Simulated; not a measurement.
**CdPbS2 (P4/mmm): equation of state with a fit**

Where is the equilibrium volume of CdPbS2 (P4/mmm), and how stiff is it? Aim: an equation of state with a fit, for CdPbS2 (P4/mmm), run from a script.

All numbers are computed with an electronic-structure code through its Python package. Level of theory: DFT LDA, plane waves, PAW.

**1. The system**

The structure is tetragonal, space group P4/mmm (No. 123). Conventional cell: a = 4.092 Å, b = 4.092 Å, c = 5.794 Å, α = 90.00°, β = 90.00°, γ = 90.00°. Cd (site symmetry 4/mmm) has 6 S at 2.89 to 2.90 Å as nearest neighbours. Pb (site symmetry 4/mmm) is surrounded by 6 S at 2.89 to 2.90 Å. S (site symmetry 4/mmm) has 4 Pb at 2.89 Å and 2 Cd at 2.90 Å as nearest neighbours. Around S (site symmetry 4/mmm) lie 4 Cd at 2.89 Å and 2 Pb at 2.90 Å.

The script holds or builds the structure itself.

**2. The script**

Contents of cdpbs2_eos.py:

```python
"""Equation of state of CdPbS2."""

import dft as az
import numpy as np
from scipy.optimize import curve_fit

config = {
    "functional": "lda",
    "ecut": 500,
    "kmesh": (6, 6, 4),
}

VECTORS = np.array([
    [4.091581, 0.0, 0.0],
    [0.0, 4.091581, 0.0],
    [0.0, 0.0, 5.794427],
])
SITES = [
    ("Cd", [0.0, 0.0, 0.0]),
    ("Pb", [0.5, 0.5, 0.5]),
    ("S", [0.0, 0.0, 0.5]),
    ("S", [0.5, 0.5, 0.0]),
]


def build(cell):
    crystal = az.Crystal(lattice=az.Lattice.of(cell))
    for symbol, position in SITES:
        crystal = crystal.atom(symbol, position)
    return crystal

def vinet(v, e0, v0, b0, b1):
    eta = (v / v0) ** (1 / 3)
    return e0 + 2 * b0 * v0 / (b1 - 1) ** 2 * (2 - (5 + 3 * b1 * (eta - 1) - 3 * eta) * np.exp(-1.5 * (b1 - 1) * (eta - 1)))

# uniform scaling of the cell
volumes, energies = [], []
for scale in np.linspace(0.9, 1.1, 9):
    cell = VECTORS * scale ** (1 / 3)
    base = (
        build(cell).calculation()
        .occupations(az.OccupationsMethod.FIXED)  # no smearing
        .functional(config["functional"])
        .basis(config["ecut"])
        .kpoints(*config["kmesh"])  # the mesh must be finer for metals
    )
    data = base.run(threads=1, backend="cpu").report
    volumes.append(abs(np.linalg.det(cell)) / len(SITES))
    energies.append(data["free_energy_ev"] / len(SITES))
    print(f"V = {volumes[-1]:8.4f} A^3/atom  F = {energies[-1]:.5f} eV/atom")

guess = (min(energies), volumes[int(np.argmin(energies))], 0.5, 4.5)
(e0, v0, b0, b1), _ = curve_fit(vinet, np.array(volumes), np.array(energies), p0=guess, maxfev=20000)
print(f"Vinet fit: V0 = {v0:.4f} A^3/atom, B0 = {160.21766 * b0:.1f} GPa, B1 = {b1:.2f}")
print("largest residual", round(1000 * float(np.abs(vinet(np.array(volumes), e0, v0, b0, b1) - energies).max()), 3), "meV/atom")
```

**3. What the engine is handed**

The engine receives this input (first run):

```yaml
crystal:
  lattice:
    - [3.9503780217540867, 0.0, 0.0]
    - [0.0, 3.9503780217540867, 0.0]
    - [0.0, 0.0, 5.594457758372245]
  atoms:
    - { symbol: Cd, position: [0.0, 0.0, 0.0] }
    - { symbol: Pb, position: [0.5, 0.5, 0.5] }
    - { symbol: S, position: [0.0, 0.0, 0.5] }
    - { symbol: S, position: [0.5, 0.5, 0.0] }
basis:
  ecutwfc: 500.0
kpoints:
  mp_grid:
    grid: [6, 6, 4]
hamiltonian:
  xc: lda
scf:
  occupations:
    method: fixed
```

**4. Running it**

On the command line:

```
> python cdpbs2_eos.py
```

**Question.** Where does the minimum lie against the volume typed, and how stiff is the crystal?

As calculated:

| quantity | value |
| --- | --- |
| runs compared | 9 |
| range of energy | 145.46 meV/atom |
| lowest point, volume (Å³/atom) | 22.432 |

**Reading.** Runs 1, 2, 3, 4, 5, 6, 7, 8 and more: each has settings that are off on purpose, so what rests on them isn't a property of the system. A third-order Birch-Murnaghan fit through the 9 points (the script's own form may differ a little) has its minimum at 22.11 Å³ an atom, 8.8 % below the typed cell, with a bulk modulus of 68 GPa and dB/dP = 3.9. From that minimum the energy rises by 0.9 meV an atom on the compressed side and 146.3 meV on the expanded side. The window is off centre, so dB/dP is rough. What to keep in mind:
- The input holds a mistake (fixed occupations, though the bands overlap at this level of theory), so what it prints is no property of CdPbS2.
- Shape and fractional positions are held along the curve, so the bulk modulus is an upper value where they are free to relax.
- Spin-orbit coupling, which matters for elements this heavy, is left out.
- The structure comes from a database of computed cells and needn't be a stable or known phase.

Run times: 10 timed runs behind this (inputs of 4 atoms) took 5 to 54 s of wall time each (median 5.5 s), on one thread of Intel Xeon Platinum 8259CL (Skylake/Cascade Lake). The hosts were shared, and the program was a development build.
